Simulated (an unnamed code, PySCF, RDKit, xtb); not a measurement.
# Which structure has the formula BeBNH2IF?, part 2 of 2

Only the formula BeBNH2IF is given. Aim: find the structure of lowest free energy at 298.15 K, then its properties.

xtb, the unnamed code and PySCF; isolated molecules. Earlier steps stand in the parts before.

### 12 Putting it together

Energies in kcal/mol from c877c; G adds the thermal terms to the CCSD(T)/def2-SVP + MP2/def2-TZVPP - MP2/def2-SVP energy.

| label | SMILES | spin | r2SCAN-D4/def2-SVP, relaxed | HF/def2-SVP | MP2/def2-SVP | CCSD(T)/def2-SVP + MP2/def2-TZVPP - MP2/def2-SVP | G | share at equilibrium | T1 |
| --- | --- | --- | --- | --- | --- | --- | --- | --- | --- |
| c877c | FB[NH][Be][I] | singlet | 0.0 | 0.0 | 0.0 | 0.0 | 0.0 | 100.0 % | 0.011 |
| c641b | [F][Be][NH]BI | singlet | 7.3 | 13.1 | 6.2 | 5.4 | 5.1 | < 0.1 % | 0.012 |
| c799b | [BeH][NH]B(F)I | singlet | 21.8 | 28.3 | 23.0 | 21.8 | 20.3 | < 0.1 % | 0.011 |

Lowest found: c877c, `FB[NH][Be][I]`, a singlet of point group Cs. Bond lengths: B1–F3 1.337 Å, Be2–I4 2.172 Å, B1–N5 1.414 Å, Be2–N5 1.527 Å, B1–H6 1.211 Å, N5–H7 1.021 Å. Angles: F3–B1–N5 120.2°, I4–Be2–N5 179.8°, B1–N5–Be2 122.3°, F3–B1–H6 118.3°, N5–B1–H6 121.5°, B1–N5–H7 113.9°, Be2–N5–H7 123.7°.

```xyz
7

B    -1.1103    0.6475   -0.0542
Be    0.0860    2.9031   -0.4021
F    -2.0348   -0.0925    0.5667
I     1.5670    4.1627   -1.3702
N    -0.9537    2.0135    0.2758
H    -0.4209    0.1166   -0.8968
H    -1.5944    2.3409    1.0008
```

### 13 Density, orbitals and dipole (PBE0/def2-TZVPD)

File input.yaml:

```yaml
crystal:
  periodic: [false, false, false]
  atoms:
    - {symbol: B, position_ang: [-1.110282, 0.647512, -0.054166]}
    - {symbol: Be, position_ang: [0.085954, 2.903073, -0.402052]}
    - {symbol: F, position_ang: [-2.034835, -0.092546, 0.566712]}
    - {symbol: I, position_ang: [1.566961, 4.162659, -1.370248]}
    - {symbol: "N", position_ang: [-0.953680, 2.013511, 0.275815]}
    - {symbol: H, position_ang: [-0.420939, 0.116632, -0.896821]}
    - {symbol: H, position_ang: [-1.594450, 2.340904, 1.000839]}
basis:
  gaussian:
    orbitals: def2-TZVPD
magnetization:
  spin_polarized: false
  initial_magnetization: 0
hamiltonian:
  xc: {name: PBE0}
output:
  forces: true
  orbitals: {seedname: orbitals}
```

Command:

```
$ dft run input.yaml --threads 1 --pin off --max-ram 2610MiB --events-out events.jsonl --progress --plain --runs-dir runs
```

What it wrote (excerpt; [...] marks lines left out):

```text
Warning: RAYON_NUM_THREADS=1 ignored (pool sized by the plan → 1); use --threads N
Functional definition: PBE0
  name "PBE0"
[...]
1259 factors; their error is unknown
[...]
mean field -13419.90407724 eV, -493.1723785010 hartree, gradient 6.0e-5 eV, S^2 0.000000; 0 other end points of the search recorded, 0 dependent functions left out
[...]
reference -13419.90412205 eV, -493.1723801477 hartree; 26, 26 occupied and 187, 187 virtual orbitals, 1259 factors
Total energy: -13419.90412205 eV, -493.1723801477 hartree
Atom 0 at    -1.110282     0.647512    -0.054166 Å, force     0.126144     0.228892    -0.039844 eV/Å
Atom 1 at     0.085954     2.903073    -0.402052 Å, force    -0.163177    -0.105794     0.118313 eV/Å
Atom 2 at    -2.034835    -0.092546     0.566712 Å, force     0.070873     0.021485    -0.059990 eV/Å
Atom 3 at     1.566961     4.162659    -1.370248 Å, force    -0.012769    -0.004542     0.010524 eV/Å
Atom 4 at    -0.953680     2.013511     0.275815 Å, force    -0.132895    -0.183895     0.062100 eV/Å
Atom 5 at    -0.420939     0.116632    -0.896821 Å, force    -0.164817     0.100247     0.192125 eV/Å
Atom 6 at    -1.594450     2.340904     1.000839 Å, force     0.276642    -0.056393    -0.283228 eV/Å
Dipole moment:    -0.011243     0.254389     0.099902 e Å
```

It took 29 s on 1 thread of AMD EPYC (Zen 3), shared host; peak memory 0.5 GiB.

### 14 Frequencies after a tight-binding relaxation (GFN2-xTB)

File start.xyz:

```xyz
7
c877c
B     -1.110282     0.647512    -0.054166
Be     0.085954     2.903073    -0.402052
F     -2.034835    -0.092546     0.566712
I      1.566961     4.162659    -1.370248
N     -0.953680     2.013511     0.275815
H     -0.420939     0.116632    -0.896821
H     -1.594450     2.340904     1.000839
```

Command:

```
$ xtb start.xyz --gfn 2 --ohess tight
```

What it wrote (excerpt; [...] marks lines left out):

```text
* xtb version 6.7.1
[...]
          :  # basis functions                  28          :
[...]
          :  # electrons                        26          :
[...]
          :  Hamiltonian                  GFN2-xTB          :
[...]
          :  net charge                          0          :
          :  unpaired electrons                  0          :
[...]
   *** convergence criteria satisfied after 25 iterations ***
[...]
   *** GEOMETRY OPTIMIZATION CONVERGED AFTER 12 ITERATIONS ***
[...]
   *** convergence criteria satisfied after 3 iterations ***
[...]
         ::                     SUMMARY                     ::
         :::::::::::::::::::::::::::::::::::::::::::::::::::::
         :: total energy             -14.565277712606 Eh    ::
         :: gradient norm              0.000073008878 Eh/a0 ::
         :: HOMO-LUMO gap              5.530544620066 eV    ::
         ::.................................................::
         :: SCC energy               -14.662512620548 Eh    ::
         :: -> isotropic ES            0.015258188745 Eh    ::
         :: -> anisotropic ES         -0.002243333586 Eh    ::
         :: -> anisotropic XC         -0.009533042960 Eh    ::
         :: -> dispersion             -0.003262041261 Eh    ::
         :: repulsion energy           0.097234907942 Eh    ::
         :: add. restraining           0.000000000000 Eh    ::
         :: total charge              -0.000000000000 e     ::
         :::::::::::::::::::::::::::::::::::::::::::::::::::::
[...]
        13        2.0000           -0.4298840             -11.6977 (HOMO)
        14                         -0.2266382              -6.1671 (LUMO)
[...]
     #   Z          covCN         q      C6AA      α(0)
     1   5 B        2.539     0.414    16.618     7.022
     2   4 Be       1.646     0.570    13.890     8.774
     3   9 F        0.722    -0.301    12.344     4.149
     4  53 I        0.828    -0.260   391.234    34.146
     5   7 N        2.480    -0.485    32.909     8.519
     6   1 H        0.939    -0.117     6.197     3.892
     7   1 H        0.860     0.179     1.222     1.731
[...]
          | TOTAL ENERGY              -14.565277712909 Eh   |
          | TOTAL ENTHALPY            -14.524429641154 Eh   |
          | TOTAL FREE ENERGY         -14.564380608191 Eh   |
          | GRADIENT NORM               0.000072753728 Eh/α |
[...]
```

### 15 Electronic excitations (TD-PBE0/def2-SVPD)

An in-house driver calls PySCF's response routines at TD-PBE0/def2-SVPD; it has no typed input.

What it wrote:

```text
coarse grid: 33656 points
cycle   1  E = -490.0640376455  dE = -2.831e+01  |g| = 3.370e+00  |ddm| = 1.516e+01
cycle   2  E = -474.8356508307  dE =  1.523e+01  |g| = 4.882e+00  |ddm| = 2.176e+01
cycle   3  E = -477.4047031674  dE = -2.569e+00  |g| = 4.692e+00  |ddm| = 2.159e+01
cycle   4  E = -492.6652159398  dE = -1.526e+01  |g| = 1.162e+00  |ddm| = 8.030e+00
cycle   5  E = -492.8299265439  dE = -1.647e-01  |g| = 7.835e-01  |ddm| = 1.994e+00
cycle   6  E = -492.9408746948  dE = -1.109e-01  |g| = 1.503e-01  |ddm| = 7.551e-01
cycle   7  E = -492.9462912199  dE = -5.417e-03  |g| = 5.695e-02  |ddm| = 2.667e-01
cycle   8  E = -492.9470728322  dE = -7.816e-04  |g| = 1.845e-02  |ddm| = 1.287e-01
cycle   9  E = -492.9471696483  dE = -9.682e-05  |g| = 4.773e-03  |ddm| = 5.003e-02
cycle  10  E = -492.9471743609  dE = -4.713e-06  |g| = 1.190e-03  |ddm| = 2.903e-02
final grid: 69624 points
cycle  11  E = -492.9471699088  dE =  7.032e-08  |g| = 1.336e-03  |ddm| = 5.861e-03
cycle  12  E = -492.9471696042  dE =  3.046e-07  |g| = 1.693e-03  |ddm| = 8.816e-03
cycle  13  E = -492.9471705487  dE = -9.445e-07  |g| = 2.024e-04  |ddm| = 4.419e-03
cycle  14  E = -492.9471705586  dE = -9.934e-09  |g| = 3.384e-05  |ddm| = 3.043e-04
cycle  15  E = -492.9471705589  dE = -2.589e-10  |g| = 3.746e-06  |ddm| = 6.097e-05
converged SCF energy = -492.9471705589

Static polarisability (au): isotropic 71.588, principal 57.420 64.163 93.181

Singlet excitations
state   eV       nm        f      main configurations
  1   5.9505    208.4   0.00016   H->L 0.96
  2   6.1970    200.1   0.00310   H-1->L 0.61, H->L+2 0.35
  3   6.3315    195.8   0.03945   H->L+1 0.95
  4   6.4184    193.2   0.00001   H-1->L+2 0.97
  5   6.4610    191.9   0.07069   H-1->L+1 0.92
  6   6.9013    179.7   0.00037   H-2->L 0.94
  7   6.9185    179.2   0.38659   H->L+2 0.57, H-1->L 0.26
  8   7.4007    167.5   0.09286   H-2->L+1 0.78, H->L+4 0.13

Triplet excitations (Tamm-Dancoff, eV): 5.5950 5.7850 5.9855
```

The roots found:

| excited state | energy (eV) | strength |
| --- | --- | --- |
| 1 | 5.950 | 0.0002 |
| 2 | 6.197 | 0.0031 |
| 3 | 6.332 | 0.0394 |
| 4 | 6.418 | 0.0000 |
| 5 | 6.461 | 0.0707 |
| 6 | 6.901 | 0.0004 |
| 7 | 6.918 | 0.3866 |
| 8 | 7.401 | 0.0929 |

### 16 The cation at the same geometry (PBE0/def2-TZVPD)

File input.yaml:

```yaml
crystal:
  periodic: [false, false, false]
  atoms:
    - {symbol: B, position_ang: [-1.110282, 0.647512, -0.054166]}
    - {symbol: Be, position_ang: [0.085954, 2.903073, -0.402052]}
    - {symbol: F, position_ang: [-2.034835, -0.092546, 0.566712]}
    - {symbol: I, position_ang: [1.566961, 4.162659, -1.370248]}
    - {symbol: N, position_ang: [-0.953680, 2.013511, 0.275815]}
    - {symbol: H, position_ang: [-0.420939, 0.116632, -0.896821]}
    - {symbol: H, position_ang: [-1.594450, 2.340904, 1.000839]}
basis:
  gaussian:
    orbitals: def2-TZVPD
total_charge: 1
magnetization:
  spin_polarized: true
  initial_magnetization: 1
hamiltonian:
  xc: pbe0
```

Command:

```
$ dft run input.yaml --threads 1 --pin off --max-ram 2610MiB --events-out events.jsonl --progress --plain --runs-dir runs
```

What it wrote:

```text
Warning: RAYON_NUM_THREADS=1 ignored (pool sized by the plan → 1); use --threads N
Functional definition: PBE0
  name "PBE0"
  parameter a = 0.25
  parameter kappa = 0.804
  parameter beta = 0.06672455060314922
  exchange = (1 - a)*pbe_x(kappa = kappa, mu = beta*pi^2/3) + a*exact_x
  correlation = pbe_c(beta = beta)
1259 factors; their error is unknown
mean field evaluation 1: about -13393.9769 eV, gradient 6.5e1 eV
mean field evaluation 2: about -13305.7968 eV, gradient 1.4e2 eV
mean field evaluation 4: about -13408.9611 eV, gradient 1.2e1 eV
mean field evaluation 8: about -13409.5531 eV, gradient 1.4e0 eV
mean field evaluation 16: about -13409.8110 eV, gradient 1.9e-2 eV
mean field evaluation 32: about -13409.8110 eV, gradient 2.1e-5 eV
mean field -13409.81103717 eV, -492.8014661196 hartree, gradient 1.2e-5 eV, S^2 0.762563; 4 other end points of the search recorded, 0 dependent functions left out
reference -13409.81107695 eV, -492.8014675816 hartree; 26, 25 occupied and 187, 188 virtual orbitals, 1259 factors
Total energy: -13409.81107695 eV, -492.8014675816 hartree
```

Run time: 2.5 min. Hardware: 1 thread of AMD EPYC (Zen 3), shared host; peak memory 0.87 GiB.

Difference from the parent: 10.09 eV.

### 17 The anion at the same geometry (PBE0/def2-TZVPD)

Edit input.yaml of step 16 so:

```diff
@@ -7,3 +7,3 @@
     - {symbol: I, position_ang: [1.566961, 4.162659, -1.370248]}
-    - {symbol: N, position_ang: [-0.953680, 2.013511, 0.275815]}
+    - {symbol: "N", position_ang: [-0.953680, 2.013511, 0.275815]}
     - {symbol: H, position_ang: [-0.420939, 0.116632, -0.896821]}
@@ -13,3 +13,3 @@
     orbitals: def2-TZVPD
-total_charge: 1
+total_charge: -1
 magnetization:
@@ -18,2 +18,4 @@
 hamiltonian:
-  xc: pbe0
+  xc: {name: PBE0}
+scf:
+  lower_state_search: off
```

Command:

```
$ dft run input.yaml --threads 1 --pin off --max-ram 2610MiB --events-out events.jsonl --progress --plain --runs-dir runs
```

What it wrote (excerpt; [...] marks lines left out):

```text
Warning: RAYON_NUM_THREADS=1 ignored (pool sized by the plan → 1); use --threads N
Functional definition: PBE0
  name "PBE0"
[...]
1259 factors; their error is unknown
[...]
mean field -13419.54297743 eV, -493.1591083277 hartree, gradient 5.0e-6 eV, S^2 0.750808; 0 other end points of the search recorded, 0 dependent functions left out
reference -13419.54301309 eV, -493.1591096382 hartree; 27, 26 occupied and 186, 187 virtual orbitals, 1259 factors
Total energy: -13419.54301309 eV, -493.1591096382 hartree
Checks for a lower state left out: stability, starts, cluster_reference, orbital_swaps, neighbouring_geometries, increment
```

Run time: 40 s. Hardware: 1 thread of AMD EPYC (Zen 3), shared host; peak memory 0.55 GiB.

Parent less the species with the added electron: -0.36 eV. The extra electron isn't bound at this geometry, so the number measures the basis, not the molecule.

### 18 The triplet at the same geometry (PBE0/def2-TZVPD)

File input.yaml:

```yaml
basis:
  gaussian: {orbitals: def2-TZVPD}
crystal:
  periodic: [false, false, false]
  atoms:
    - {symbol: B, position_ang: [-1.110282, 0.647512, -0.054166]}
    - {symbol: Be, position_ang: [0.085954, 2.903073, -0.402052]}
    - {symbol: F, position_ang: [-2.034835, -0.092546, 0.566712]}
    - {symbol: I, position_ang: [1.566961, 4.162659, -1.370248]}
    - {symbol: N, position_ang: [-0.953680, 2.013511, 0.275815]}
    - {symbol: H, position_ang: [-0.420939, 0.116632, -0.896821]}
    - {symbol: H, position_ang: [-1.594450, 2.340904, 1.000839]}
magnetization: {spin_polarized: true, initial_magnetization: 2}
hamiltonian: {xc: {name: PBE0}}
```

Command:

```
$ dft run input.yaml --threads 1 --pin off --max-ram 2610MiB --events-out events.jsonl --progress --plain --runs-dir runs
```

What it wrote:

```text
Warning: RAYON_NUM_THREADS=1 ignored (pool sized by the plan → 1); use --threads N
Functional definition: PBE0
  name "PBE0"
  parameter a = 0.25
  parameter kappa = 0.804
  parameter beta = 0.06672455060314922
  exchange = (1 - a)*pbe_x(kappa = kappa, mu = beta*pi^2/3) + a*exact_x
  correlation = pbe_c(beta = beta)
1259 factors; their error is unknown
mean field evaluation 1: about -13397.8372 eV, gradient 5.3e1 eV
mean field evaluation 2: about -13208.6930 eV, gradient 1.6e2 eV
mean field evaluation 4: about -13403.4161 eV, gradient 3.7e1 eV
mean field evaluation 8: about -13413.5501 eV, gradient 7.3e-1 eV
mean field evaluation 16: about -13413.8495 eV, gradient 5.1e-1 eV
mean field evaluation 32: about -13414.0715 eV, gradient 1.7e-2 eV
mean field evaluation 64: about -13413.6837 eV, gradient 3.0e0 eV
```

Wall time 5 min (1 thread of AMD EPYC (Zen 3), shared host).

The run was cut off at its time limit.

### 19 Stability of the closed-shell solution (PBE0/def2-SVP)

File job.py:

```python
from pyscf import gto, dft

system = gto.M(
    atom='''
B     -1.110282     0.647512    -0.054166
Be     0.085954     2.903073    -0.402052
F     -2.034835    -0.092546     0.566712
I      1.566961     4.162659    -1.370248
N     -0.953680     2.013511     0.275815
H     -0.420939     0.116632    -0.896821
H     -1.594450     2.340904     1.000839
''',
    verbose=3,
    charge=0,
    ecp={'I': 'def2-svp'},
    basis='def2-svp',
    max_memory=1860,
    spin=0,
)

ks = dft.RKS(system)
ks.xc = 'pbe0'
ks = ks.density_fit(auxbasis='def2-universal-jkfit')
ks.max_cycle = 100
ks.grids.level = 3
ks.kernel()
if not ks.converged:
    ks = ks.newton().run(ks.mo_coeff, ks.mo_occ)

e_final = ks.e_tot
print('E = %.10f Eh' % e_final)
mo_i, mo_e, stable_i, stable_e = ks.stability(internal=True, external=True, return_status=True)
print('stable: internal', stable_i, 'external', stable_e)
```

Command:

```
$ OMP_NUM_THREADS=1 python job.py
```

What it wrote:

```text
converged SCF energy = -492.931329267472
E = -492.9313292675 Eh
<class 'pyscf.df.df_jk.DFRKS'> wavefunction is stable in the internal stability analysis
<class 'pyscf.df.df_jk.DFRKS'> wavefunction is stable in the real -> complex stability analysis
<class 'pyscf.df.df_jk.DFRKS'> wavefunction is stable in the RHF/RKS -> UHF/UKS stability analysis
stable: internal True external True
```

### 20 Outcome

What follows sums up all 2 parts.

| quantity | value |
| --- | --- |
| lowest structure found | FB[NH][Be][I], singlet, Cs |
| next finalist | [F][Be][NH]BI, singlet, 5.1 kcal/mol higher in G |
| share at equilibrium, among the finalists | 100.0 % |
| funnel | 25 starts, 12 minima at GFN2-xTB, 11 screening runs, 3 relaxed, 3 ranked |
| harmonic wavenumbers, lowest and highest (r2SCAN-D4/def2-SVP) | 66 and 3557 cm⁻¹ |
| rotational constants, same geometry | 1.207, 0.02023, 0.0199 cm⁻¹ |
| dipole moment (PBE0/def2-TZVPD) | 1.31 D |
| HOMO energy (PBE0/def2-TZVPD) | -8.04 eV |
| LUMO energy (PBE0/def2-TZVPD) | -0.61 eV |
| HOMO–LUMO gap (PBE0/def2-TZVPD) | 7.42 eV |
| lowest excitation (TD-PBE0/def2-SVPD) | 5.95 eV (f = 0.000) |
| strongest of the states computed, same level | 6.92 eV (f = 0.387) |
| lowest triplet excitation, same level, Tamm-Dancoff | 5.59 eV |
| vertical ionisation energy | 10.09 eV |
| vertical electron affinity | -0.36 eV (unbound: the value depends on the basis) |

`FB[NH][Be][I]` comes out lowest. Among the finalists first place is clear (5.1 kcal/mol); structures outside the list aren't covered. r2SCAN-D4/def2-SVP, relaxed, HF/def2-SVP and MP2/def2-SVP already put its bonding pattern lowest among the structures in one piece. Spin-orbit coupling, which matters for elements this heavy, is left out. Lowest found is not proven lowest: the search is finite, and each finalist counts with one conformer. Patterns outside the rules of the enumeration were met only by chance.
